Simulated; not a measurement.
# BaS: a single-point run

Aim: a sound single-point run of BaS. The structure is shown as the input types it. The cell is built on a prototype (zincblende) and needn't be the phase found in nature.

Computed with an electronic-structure code (density functional or hybrid calculation with the settings of its input, plane waves (as first typed), unless a step's input says otherwise).

## 1. Starting point

The structure is cubic, space group F-43m (No. 216). The conventional cell has a = 7.039 Å, b = 7.039 Å, c = 7.039 Å, α = 90.00°, β = 90.00°, γ = 90.00°. Around Ba (site symmetry -43m) lie 4 S at 3.05 Å. S (site symmetry -43m) is surrounded by 4 Ba at 3.05 Å.

Coordinates:

```cif
data_structure
_symmetry_space_group_name_H-M 'F-43m'
_symmetry_Int_Tables_number 216
_cell_length_a 7.0388
_cell_length_b 7.0388
_cell_length_c 7.0388
_cell_angle_alpha 90.000
_cell_angle_beta 90.000
_cell_angle_gamma 90.000
_cell_volume 348.74
loop_
_atom_site_label
_atom_site_type_symbol
_atom_site_symmetry_multiplicity
_atom_site_Wyckoff_symbol
_atom_site_fract_x
_atom_site_fract_y
_atom_site_fract_z
_atom_site_occupancy
Ba1 Ba 4 a 0.00000 0.00000 0.00000 1
S1 S 4 d 0.25000 0.25000 0.75000 1
```

## 2. Input and run

input.yaml reads:

```yaml
crystal:
  lattice:
    - [0.0, 3.5194117709, 3.5194117709]
    - [3.5194117709, 0.0, 3.5194117709]
    - [3.5194117709, 3.5194117709, 0.0]
  atoms:
    - { symbol: Ba, position: [0.0, 0.0, 0.0] }
    - { symbol: S, position: [0.25, 0.25, 0.25] }
kpoints:
  mp_grid: { grid: [4, 4, 4] }
hamiltonian:
  xc: pbe
scf:
  occupations: { method: fixed }
  n_extra_bands: 4
  max_iter: 52
output:
  forces: true
  stress: true
  eigenvalues: true
basis:
  ecutrho_ratio: 2
```

Command:

```console
> dft run input.yaml --threads 4 --pin off --max-ram 3686MiB --backend cpu --events-out ev --progress --plain --runs-dir out
```

What happens when this is run?

The run converged and reported no error, with warnings (cutoff below recommended). Its log warns: «basis.ecutrho_ratio = 2 (ecutrho = 840 eV) is below the records' recommended 1680 eV»

In the input, basis.ecutrho_ratio is 2. The grid or cutoff for the density and potential is too coarse for the wavefunction basis: a density holds Fourier components up to twice the waves' wavevector.

To check: delete basis.ecutrho_ratio (the default then holds).

Time and hardware: the run behind this (2 atoms in its input) took 1.1 s of wall time on 4 threads (processor not recorded). The program was a development build.
